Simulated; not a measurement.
# YTaSe3: what a guessed cell relaxes into, part 2 of 3

Where does this trial cell of YTaSe3 go when cell and atoms are let free?

DFT PBE, scalar-relativistic, plane waves, PAW. Earlier steps stand in the parts before.

## (4) Rough relaxation on the coarse mesh

File input.yaml:

```yaml
crystal:
  lattice:
    - [5.11060016, 0.0, 0.0]
    - [0.0, 5.11060016, 0.0]
    - [0.0, 0.0, 5.11060016]
  atoms:
    - { symbol: "Y", position: [0.5, 0.5, 0.5] }
    - { symbol: Ta, position: [0.0, 0.0, 0.0] }
    - { symbol: Se, position: [0.5, 0.0, 0.0] }
    - { symbol: Se, position: [0.0, 0.5, 0.0] }
    - { symbol: Se, position: [0.0, 0.0, 0.5] }
basis:
  ecutwfc: 420
kpoints:
  mp_grid: { grid: [4, 4, 4] }
hamiltonian:
  xc: pbe
scf:
  occupations: { method: gaussian, width: 0.1 }
  lower_state_search: "off"
output:
  forces: true
  stress: true
  eigenvalues: true
relax:
  adjacent_minimum: "off"
  f_tol: 0.04
  max_steps: 70
  cell: { stress_tol: 0.4 }
```

Run with:

```
$ dft run input.yaml --threads 1 --pin off --max-ram 2048MiB --backend cpu --events-out ev --progress --plain --runs-dir out
```

What it wrote:

```text
Warning: RAYON_NUM_THREADS=1 ignored (pool sized by the plan → 1); use --threads N
Engine: dft, x86_64-unknown-linux-gnu
Pseudopotentials: kind: paw
Pseudopotential: Y, paw, valence charge 11, recommended cutoff 420 eV (normal), Y.paw
Pseudopotential: Ta, paw, valence charge 13, recommended cutoff 420 eV (normal), Ta.paw
Pseudopotential: Se, paw, valence charge 16, recommended cutoff 420 eV (normal), Se.paw
Functional definition: PBE
  parameter kappa = 0.804
  parameter beta = 0.06672455060314922
  exchange = pbe_x(kappa = kappa, mu = beta*pi^2/3)
  correlation = pbe_c(beta = beta)
Crystal: 5 atoms, lattice volume = 133.480 Å³
Basis set: ecut = 420 eV, 2553 PW (Γ), exchange–correlation on 72×72×72 points (8 copies of the dense FFT grid, shifted against one another)
Bands: 44, of which v1, the nominal top of the filled ones, is band 36 counted from 1 (35 counted from 0)
Symmetry: 48 space group operations
Space group: Pm-3m (ITA 221), of the structure as read, at distance tolerance 5.1e-5 Å
k-points: 10 of 64
Non-local potential: Y, projectors of the file, l = 0: 3, l = 1: 2, l = 2: 2, l = 3: 1
Non-local potential: Ta, projectors of the file, l = 0: 3, l = 1: 2, l = 2: 2, l = 3: 1
Non-local potential: Se, projectors of the file, l = 0: 2, l = 1: 2, l = 2: 3, l = 3: 1
PAW form: soft (Blöchl's): semilocal exchange-correlation on the pseudo side does not see the compensation charge
PAW one-centre angular grid: Y, 590 points (default); XC on 64 Gauss nodes
PAW one-centre angular grid: Ta, 590 points (default); XC on 64 Gauss nodes
PAW one-centre angular grid: Se, 590 points (default); XC on 64 Gauss nodes
Initial density: superposition of atomic densities (neutral atoms: chi_scale 0, normalization atom), corrected by the library's trained network
Initial wavefunctions: pseudopotential atomic-orbital guess
Functional: x = pbe(κ = 0.804, μ = 0.2195149727645171), c = pbe(β = 0.06672455060314922)
SCF iter   1: F=—  HF=-30190.795579 eV  |F-HF|=—  |Δ(HF+E_count)|=         —  Δρ=2.40e-3  dr2=2.05e-2  ethr=1.77e-3  ⟨swp⟩=5.7  Hψ=1496  notcnv=0
preconditioner: auto → Kerker (q_TF=auto, 2.462 Å⁻¹)  [metal: Δε(μ)=0.087 eV  Ē_g=6.951 eV  σ=0.100 eV  W_gap=0.46  n_scr=32 (ndim 8)  ℏωp=16.4 eV  f_vac=0.002  D(μ)=5.95/eV (n_scr^D=56)]
SCF iter   2: F=—  HF=-30190.795312 eV  |F-HF|=—  |Δ(HF+E_count)|=   2.67e-4  Δρ=1.46e-3  dr2=7.81e-3  ethr=2.84e-5  ⟨swp⟩=1.6  Hψ=537  notcnv=0
SCF iter   3: F=—  HF=-30190.794646 eV  |F-HF|=—  |Δ(HF+E_count)|=   6.67e-4  Δρ=2.74e-4  dr2=1.60e-4  ethr=1.09e-5  ⟨swp⟩=2.0  Hψ=496  notcnv=0  defer=1
SCF iter   4: F=—  HF=-30190.794658 eV  |F-HF|=—  |Δ(HF+E_count)|=   1.21e-5  Δρ=7.20e-5  dr2=5.40e-6  ethr=2.23e-7  ⟨swp⟩=2.0  Hψ=537  notcnv=0  defer=1
SCF iter   5: F=—  HF=-30190.794579 eV  |F-HF|=—  |Δ(HF+E_count)|=   7.90e-5  Δρ=1.55e-5  dr2=5.66e-7  ethr=7.50e-9  ⟨swp⟩=2.2  Hψ=758  notcnv=0  defer=1
SCF iter   6: F=—  HF=-30190.794579 eV  |F-HF|=—  |Δ(HF+E_count)|=   7.23e-8  Δρ=8.28e-6  dr2=2.00e-7  ethr=1.39e-10  ⟨swp⟩=7.8  Hψ=1873  notcnv=0
SCF iter   7: F=-30190.794579 eV  HF=-30190.794579 eV  |F-HF|=5.55e-9  |Δ(HF+E_count)|=   2.26e-8  Δρ=4.02e-6  dr2=4.70e-8  ethr=1.39e-10  ⟨swp⟩=4.0  Hψ=1535  notcnv=0
SCF 1 converged in 7 iterations: F = -30190.794579 eV  dr2 = 4.70e-8
relax step   1: F+E_penalty+E_count = -30190.79457864 eV  Δ(F+E_penalty+E_count) = +0.000e0 eV  max|allowed force component| = 1.789e-29 eV/Å  Δτ_max = 0.0000 Å  P = -4.244 GPa  Ω = 133.480 Å³  (7 SCF iters, dr2 threshold 1.00e-7 eV, accepted)
Crystal: 5 atoms, lattice volume = 122.058 Å³
Basis set: ecut = 420 eV, 2373 PW (Γ), exchange–correlation on 72×72×72 points (8 copies of the dense FFT grid, shifted against one another)
Initial density: handed on by an earlier stage of this run
Initial wavefunctions: those handed on with the density
iter 1 solved again at ethr=2.06e-4 eV; its pass at ethr=3.10e-3 eV (dr2=1.48e-1 eV) is discarded
SCF iter   1: F=—  HF=-30190.904403 eV  |F-HF|=—  |Δ(HF+E_count)|=         —  Δρ=7.03e-3  dr2=1.53e-1  ethr=2.06e-4  ⟨swp⟩=1.3  Hψ=1967  notcnv=0
preconditioner: auto → Kerker (q_TF=auto, 2.499 Å⁻¹)  [metal: Δε(μ)=0.092 eV  Ē_g=7.355 eV  σ=0.100 eV  W_gap=0.48  n_scr=26 (ndim 8)  ℏωp=17.1 eV  f_vac=0.000  D(μ)=5.08/eV (n_scr^D=32)]
SCF iter   2: F=—  HF=-30190.875929 eV  |F-HF|=—  |Δ(HF+E_count)|=   2.85e-2  Δρ=2.91e-3  dr2=2.00e-2  ethr=2.06e-4  ⟨swp⟩=2.0  Hψ=574  notcnv=0
preconditioner: auto → Resta (q_TF=auto, 2.499 Å⁻¹)  ε∞=6.4  [insulator: Δε(μ)=0.118 eV  Ē_g=7.399 eV  σ=0.100 eV  W_gap=0.59  n_scr=26 (ndim 8)  ℏωp=17.1 eV  f_vac=0.000  D(μ)=4.98/eV (n_scr^D=32)  ε∞_Penn≈6.4]
SCF iter   3: F=—  HF=-30190.870102 eV  |F-HF|=—  |Δ(HF+E_count)|=   5.83e-3  Δρ=1.30e-3  dr2=3.58e-3  ethr=2.78e-5  ⟨swp⟩=2.0  Hψ=528  notcnv=0
SCF iter   4: F=—  HF=-30190.869388 eV  |F-HF|=—  |Δ(HF+E_count)|=   7.14e-4  Δρ=3.42e-4  dr2=2.08e-4  ethr=4.98e-6  ⟨swp⟩=2.6  Hψ=754  notcnv=0
SCF iter   5: F=—  HF=-30190.869251 eV  |F-HF|=—  |Δ(HF+E_count)|=   1.37e-4  Δρ=1.64e-4  dr2=3.55e-5  ethr=2.89e-7  ⟨swp⟩=2.0  Hψ=791  notcnv=0
SCF iter   6: F=—  HF=-30190.869260 eV  |F-HF|=—  |Δ(HF+E_count)|=   8.32e-6  Δρ=2.91e-5  dr2=1.94e-6  ethr=4.94e-8  ⟨swp⟩=2.0  Hψ=597  notcnv=0
SCF iter   7: F=-30190.869260 eV  HF=-30190.869260 eV  |F-HF|=5.19e-8  |Δ(HF+E_count)|=   6.56e-7  Δρ=7.46e-6  dr2=9.09e-8  ethr=6.94e-10  ⟨swp⟩=6.0  Hψ=1647  notcnv=0
SCF 2 converged in 7 iterations: F = -30190.869260 eV  dr2 = 9.09e-8
relax step   2: F+E_penalty+E_count = -30190.86926023 eV  Δ(F+E_penalty+E_count) = -7.468e-2 eV  max|allowed force component| = 1.443e-30 eV/Å  Δτ_max = 0.0000 Å  P = +2.749 GPa  Ω = 122.058 Å³  energy of the carried Pulay correction = +1.097e-3 eV  (7 SCF iters, dr2 threshold 5.00e-7 eV, accepted)
Crystal: 5 atoms, lattice volume = 126.306 Å³
Basis set: ecut = 420 eV, 2517 PW (Γ), exchange–correlation on 72×72×72 points (8 copies of the dense FFT grid, shifted against one another)
iter 1 solved again at ethr=3.70e-5 eV; its pass at ethr=3.10e-3 eV (dr2=2.66e-2 eV) is discarded
SCF iter   1: F=—  HF=-30190.906688 eV  |F-HF|=—  |Δ(HF+E_count)|=         —  Δρ=2.86e-3  dr2=2.74e-2  ethr=3.70e-5  ⟨swp⟩=1.3  Hψ=1928  notcnv=0
preconditioner: auto → Resta (q_TF=auto, 2.484 Å⁻¹)  ε∞=6.3  [insulator: Δε(μ)=0.113 eV  Ē_g=7.303 eV  σ=0.100 eV  W_gap=0.58  n_scr=26 (ndim 8)  ℏωp=16.8 eV  f_vac=0.000  D(μ)=5.69/eV (n_scr^D=56)  ε∞_Penn≈6.3]
SCF iter   2: F=—  HF=-30190.902098 eV  |F-HF|=—  |Δ(HF+E_count)|=   4.59e-3  Δρ=1.35e-3  dr2=5.70e-3  ethr=3.70e-5  ⟨swp⟩=2.0  Hψ=487  notcnv=0
SCF iter   3: F=—  HF=-30190.900704 eV  |F-HF|=—  |Δ(HF+E_count)|=   1.39e-3  Δρ=2.33e-4  dr2=1.04e-4  ethr=7.91e-6  ⟨swp⟩=2.0  Hψ=553  notcnv=0
SCF iter   4: F=—  HF=-30190.900642 eV  |F-HF|=—  |Δ(HF+E_count)|=   6.16e-5  Δρ=7.13e-5  dr2=1.05e-5  ethr=1.45e-7  ⟨swp⟩=2.0  Hψ=794  notcnv=0
SCF iter   5: F=—  HF=-30190.900636 eV  |F-HF|=—  |Δ(HF+E_count)|=   6.52e-6  Δρ=3.22e-5  dr2=1.70e-6  ethr=1.46e-8  ⟨swp⟩=2.0  Hψ=788  notcnv=0
SCF iter   6: F=-30190.900636 eV  HF=-30190.900636 eV  |F-HF|=2.02e-8  |Δ(HF+E_count)|=   3.47e-7  Δρ=7.59e-6  dr2=1.44e-7  ethr=6.94e-10  ⟨swp⟩=5.8  Hψ=1764  notcnv=0
SCF 3 converged in 6 iterations: F = -30190.900636 eV  dr2 = 1.44e-7
relax step   3: F+E_penalty+E_count = -30190.90063620 eV  Δ(F+E_penalty+E_count) = -3.138e-2 eV  max|allowed force component| = 2.635e-29 eV/Å  Δτ_max = 0.0000 Å  P = -0.259 GPa  Ω = 126.306 Å³  energy of the carried Pulay correction = +6.774e-4 eV  (6 SCF iters, dr2 threshold 5.00e-7 eV, accepted)
Initial wavefunctions: pseudopotential atomic-orbital guess (no wavefunctions were taken with the density)
iter 1 solved again at ethr=2.65e-7 eV; its pass at ethr=3.10e-3 eV (dr2=1.91e-4 eV) is discarded
SCF iter   1: F=—  HF=-30190.900073 eV  |F-HF|=—  |Δ(HF+E_count)|=         —  Δρ=4.25e-5  dr2=4.56e-7  ethr=2.65e-7  ⟨swp⟩=3.2  Hψ=2525  notcnv=0
preconditioner: auto → Resta (q_TF=auto, 2.484 Å⁻¹)  ε∞=6.4  [insulator: Δε(μ)=0.099 eV  Ē_g=7.268 eV  σ=0.100 eV  W_gap=0.52  n_scr=26 (ndim 8)  ℏωp=16.8 eV  f_vac=0.000  D(μ)=5.62/eV (n_scr^D=56)  ε∞_Penn≈6.4]
SCF iter   2: F=—  HF=-30190.900017 eV  |F-HF|=—  |Δ(HF+E_count)|=   5.56e-5  Δρ=2.30e-5  dr2=1.71e-7  ethr=6.33e-10  ⟨swp⟩=2.3  Hψ=806  notcnv=0
SCF iter   3: F=—  HF=-30190.900018 eV  |F-HF|=—  |Δ(HF+E_count)|=   1.46e-7  Δρ=6.85e-6  dr2=2.29e-8  ethr=2.38e-10  ⟨swp⟩=2.2  Hψ=582  notcnv=0
iter 4 did not close the SCF: its close was put off for the readings that it lacked (scf_convergence_deferred on its scf_iter line)
SCF iter   4: F=-30190.900018 eV  HF=-30190.900018 eV  |F-HF|=1.18e-9  |Δ(HF+E_count)|=   1.72e-8  Δρ=1.27e-6  dr2=2.34e-9  ethr=3.18e-11  ⟨swp⟩=2.1  Hψ=670  notcnv=0
iter 5 did not close the SCF: its close was put off for the readings that it lacked (scf_convergence_deferred on its scf_iter line)
SCF iter   5: F=-30190.900018 eV  HF=-30190.900018 eV  |F-HF|=2.18e-11  |Δ(HF+E_count)|=   1.46e-9  Δρ=3.00e-7  dr2=9.00e-11  ethr=3.25e-12  ⟨swp⟩=2.3  Hψ=635  notcnv=0
SCF iter   6: F=-30190.900018 eV  HF=-30190.900018 eV  |F-HF|=7.28e-12  |Δ(HF+E_count)|=  2.91e-11  Δρ=3.63e-8  dr2=1.34e-12  ethr=1.00e-12  ⟨swp⟩=2.1  Hψ=1277  notcnv=0
SCF 4 converged in 6 iterations: F = -30190.900018 eV  dr2 = 1.34e-12
relax step   4: F+E_penalty+E_count = -30190.90001757 eV  Δ(F+E_penalty+E_count) = +6.186e-4 eV  max|allowed force component| = 5.985e-29 eV/Å  Δτ_max = 0.0000 Å  P = -0.262 GPa  Ω = 126.306 Å³  stress off target by 2.62e-1 GPa  SCF on the basis re-selected at this cell (its energy is not comparable with the rows above)  (6 SCF iters)
basis re-selected at this cell: Δ(F+E_penalty+E_count) = +6.186e-4 eV, ΔP = -0.003 GPa vs the last step (what re-selecting the basis moved, of the pressure what is left beyond the Pulay correction that the steps carried, after the strain that the cell walked since its last selection, with what the two solves' SCF thresholds leave and, on support functions, any second-order correction that the steps lacked; it is no measure of the basis error at this ecutwfc). This SCF's stress stands 2.62e-1 GPa from its target on what of the cell is left free (relax.cell.stress_tol is 4.00e-1 GPa) and its largest allowed force component is 5.98e-29 eV/Å (relax.f_tol is 4.00e-2 eV/Å): within both
SCF converged after 6 iterations
Free energy (F): -30190.900018 eV
Harris-Foulkes:  -30190.900018 eV  (|F-HF|=7.28e-12)
Internal energy: -30190.871938 eV  (E = F + TS)
E sigma→0 (E₀):  -30190.885978 eV
Entropy (-TS):   -0.028079 eV (-5.616 meV/atom)
Fermi energy:    11.163571 eV
--- Per-component energies (eV) ---
  E_band       = -1400.114161
  E_kinetic    = 1026.048511
  E_local      = -9219.589360  (includes V_loc(G=0)·N_el)
  E_nonlocal   = -1724.124843
  E_hartree    = 4361.533930
  E_xc         = -704.406261
  E_vxc        = -697.719068  (∫ρ·V_xc dr)
  E_paw        = -16955.119619  (= ΣΔE_a)
  E_vpaw       = 492.204354  (= ΣTr[D̂ρ^β])
  E_aug_tail   = -0.001646  (compensation charges beyond the density's cutoff)
  E_ewald      = -6975.212650
  E_smearing   = -0.028079  (= −TS)
  E_closure    = 0.000000  (closes the sum)
  Σ components = -30190.900018   (vs F -30190.900018, Δ=0.00e0)
--- Forces (eV/Å), atoms counted from 1 ---
  atom   1  Y      0.00000000     0.00000000     0.00000000
  atom   2  Ta     0.00000000     0.00000000    -0.00000000
  atom   3  Se     0.00000000     0.00000000    -0.00000000
  atom   4  Se     0.00000000    -0.00000000     0.00000000
  atom   5  Se    -0.00000000     0.00000000     0.00000000
  max |Σ_I F_I| component: 7.94e-29 eV/Å
--- Stress (GPa, compression-positive) ---
       -0.262290       0.000000       0.000000
        0.000000      -0.262290      -0.000000
        0.000000      -0.000000      -0.262290
  P = ⅓ Tr σ = -0.2623 GPa (-2.623 kbar)
--- Band table (eV; the first three rows and the last of 10) ---
  k-point 0: bands = ["-58.0291", "-37.2031", "-37.2031", "-37.2024", "-37.1984", "-37.1984", "-37.1984", "-37.1978", "-37.1978", "-37.1967", "-37.1880", "-37.1880", "-37.1880", "-37.1854", "-37.1854", "-37.1854", "-34.0469", "-24.6047", "-24.6047", "-24.6047", "-13.9164", "-13.9164", "-13.9164", "-3.8726", "-2.4239", "-2.4239", "6.0057", "6.0057", "6.0057", "8.6250", "8.6250", "8.6250", "9.5306", "9.5306", "9.5306", "9.6014", "9.6014", "9.6014", "10.6897", "10.8632", "10.8632", "12.0722", "12.0722", "12.0722"]
  k-point 1: bands = ["-58.0291", "-37.2040", "-37.2031", "-37.2026", "-37.1984", "-37.1984", "-37.1984", "-37.1978", "-37.1977", "-37.1968", "-37.1880", "-37.1877", "-37.1877", "-37.1858", "-37.1858", "-37.1854", "-34.0468", "-24.6044", "-24.6044", "-24.6040", "-13.9204", "-13.9160", "-13.9160", "-3.6607", "-2.4327", "-2.4080", "5.4588", "6.1178", "6.1178", "7.5955", "7.5955", "7.7451", "8.0006", "9.1910", "9.1910", "9.7181", "11.2551", "11.2551", "11.3052", "11.7679", "11.7992", "11.8607", "12.5382", "12.5653"]
  k-point 2: bands = ["-58.0291", "-37.2051", "-37.2031", "-37.2026", "-37.1984", "-37.1984", "-37.1984", "-37.1978", "-37.1974", "-37.1971", "-37.1880", "-37.1867", "-37.1867", "-37.1867", "-37.1867", "-37.1854", "-34.0468", "-24.6042", "-24.6042", "-24.6033", "-13.9245", "-13.9156", "-13.9156", "-3.4062", "-2.4724", "-2.3919", "4.9920", "6.3808", "6.3808", "6.7235", "6.8586", "6.8586", "7.5855", "9.0761", "9.0761", "9.8588", "11.6284", "11.9241", "12.2904", "12.4804", "12.4804", "12.7171", "12.7878", "13.1243"]
  k-point 9: bands = ["-58.0289", "-37.2052", "-37.2052", "-37.2052", "-37.1988", "-37.1982", "-37.1982", "-37.1975", "-37.1975", "-37.1975", "-37.1869", "-37.1869", "-37.1869", "-37.1864", "-37.1864", "-37.1864", "-34.0465", "-24.6022", "-24.6022", "-24.6022", "-13.9217", "-13.9217", "-13.9217", "-2.3739", "-2.3739", "-2.3739", "3.4226", "5.2697", "5.2697", "5.2697", "5.7185", "5.7185", "10.1563", "10.1563", "10.1563", "10.9228", "11.7698", "11.7698", "11.7698", "12.2267", "12.2267", "12.6381", "12.6381", "12.6381"]
--- Relaxed structure (3 steps of the walk, 3 accepted, 1 SCFs on fresh bases) ---
  F+E_penalty+E_count = -30190.90001757 eV   max|allowed force component| = 5.985e-29 eV/Å   (the final SCF, on the basis selected at the relaxed cell)
  cell:  # Å, volume = 126.3064 Å³
    - [5.017358337489749, -2.371301244026784e-33, -5.135813185032629e-34]
    - [-2.4996965736525998e-33, 5.017358337489749, 6.419766481290786e-35]
    - [0.0, 6.419766481290786e-35, 5.017358337489749]
  atoms:
    - { symbol: Y, position: [0.49999999999999994, 0.49999999999999994, 0.49999999999999994] }
    - { symbol: Ta, position: [4.08254224766687e-36, -3.925521391995021e-37, -1.8842502681588065e-36] }
    - { symbol: Se, position: [0.49999999999999994, 3.9255213920133526e-37, 2.041271123840952e-36] }
    - { symbol: Se, position: [-3.768500536342406e-36, 0.49999999999999994, 3.611479680640472e-36] }
    - { symbol: Se, position: [-2.1982919795460955e-36, 3.925521392015544e-37, 0.49999999999999994] }
```

It took 9.6 s on 1 thread of Intel Xeon 6975P-C (Granite Rapids), shared host; peak memory 0.55 GiB.

The steps of the relaxation:

| step | E - E(step 1) (eV/cell) | largest force component (eV/Å) | pressure (GPa) | volume (Å³) |
| --- | --- | --- | --- | --- |
| 1 | 0.0000 | 0.0000 | -4.24 | 133.48 |
| 2 | -0.0747 | 0.0000 | 2.75 | 122.06 |
| 3 | -0.1061 | 0.0000 | -0.26 | 126.31 |
| 4 | -0.1054 | 0.0000 | -0.26 | 126.31 |

Step 1 is the start. Step 4 repeats the geometry before it on a plane-wave basis chosen anew for that cell, so its energy need not be comparable with the rows above.

|  | before | after | change |
| --- | --- | --- | --- |
| a (Å) | 5.111 | 5.017 | -1.8 % |
| b (Å) | 5.111 | 5.017 | -1.8 % |
| c (Å) | 5.111 | 5.017 | -1.8 % |
| volume (Å³/atom) | 26.70 | 25.26 | -5.4 % |
| shortest distance (Å) | 2.555 | 2.509 | -1.8 % |
| space group (0.01 Å) | Pm-3m | Pm-3m | same |

Forces and stress were held to the start's 48 operations: a distortion of lower symmetry was not tested.

## (5) Spin check on a coarse mesh

File input.yaml:

```yaml
crystal:
  lattice:
    - [5.0173583375, 0.0, 0.0]
    - [0.0, 5.0173583375, 0.0]
    - [0.0, 0.0, 5.0173583375]
  atoms:
    - { symbol: "Y", position: [0.5, 0.5, 0.5] }
    - { symbol: Ta, position: [0.0, 0.0, 0.0], spin: 1.0 }
    - { symbol: Se, position: [0.5, 0.0, 0.0] }
    - { symbol: Se, position: [0.0, 0.5, 0.0] }
    - { symbol: Se, position: [0.0, 0.0, 0.5] }
basis:
  ecutwfc: 420
kpoints:
  mp_grid: { grid: [4, 4, 4] }
hamiltonian:
  xc: pbe
scf:
  occupations: { method: gaussian, width: 0.1 }
  lower_state_search: "off"
output:
  forces: true
  stress: true
  eigenvalues: true
  populations: true
magnetization:
  spin_polarized: true
```

Run with:

```
$ dft run input.yaml --threads 1 --pin off --max-ram 2048MiB --backend cpu --events-out ev --progress --plain --runs-dir out
```

What it wrote, cut to the lines that bear on the results:

```text
[...]
SCF converged after 21 iterations
Magnetization: -0.0001 μB (36.0000 up, 36.0000 down)
Absolute magnetization: 0.0001 μB (∫|ρ↑−ρ↓|, with the PAW one-centre terms)
Spin contamination: 0.0000 ħ² per cell (⟨S²⟩ above its minimum at these occupations)
[...]
        0.000000      -0.262284       0.000000
        0.000000       0.000000      -0.262284
  P = ⅓ Tr σ = -0.2623 GPa (-2.623 kbar)
--- Band table (eV; the first three rows and the last of 20) ---
[...]
--- Löwdin populations: 5 sites ---
  site symbol       q [e]    m [muB]
     0      Y     10.1776    -0.0000
     1     Ta     12.6104    -0.0001
     2     Se     16.3333    -0.0000
     3     Se     16.3333    -0.0000
     4     Se     16.3333    -0.0000
  spilling = 0.002947 (of n_electrons = 72.000000)
```

It took 8 s on 1 thread of Intel Xeon 6975P-C (Granite Rapids), shared host; peak memory 0.56 GiB.

By site:

| atom | Löwdin electrons |
| --- | --- |
| Y1 | 10.18 |
| Ta2 | 12.61 |
| Se3 | 16.33 |
| Se4 | 16.33 |
| Se5 | 16.33 |

The Löwdin counts miss 0.21 of the 72 electrons, which the atomic orbitals do not span, so they are no charges.

The same cell is solved with trial moments on Ta. The largest site moment that stays is 0.00 μB and the cell's total 0.00 μB. The workflow keeps spin only above 0.25 μB on a site, so the next run goes without spin.

(Continued in part 3 of 3.)
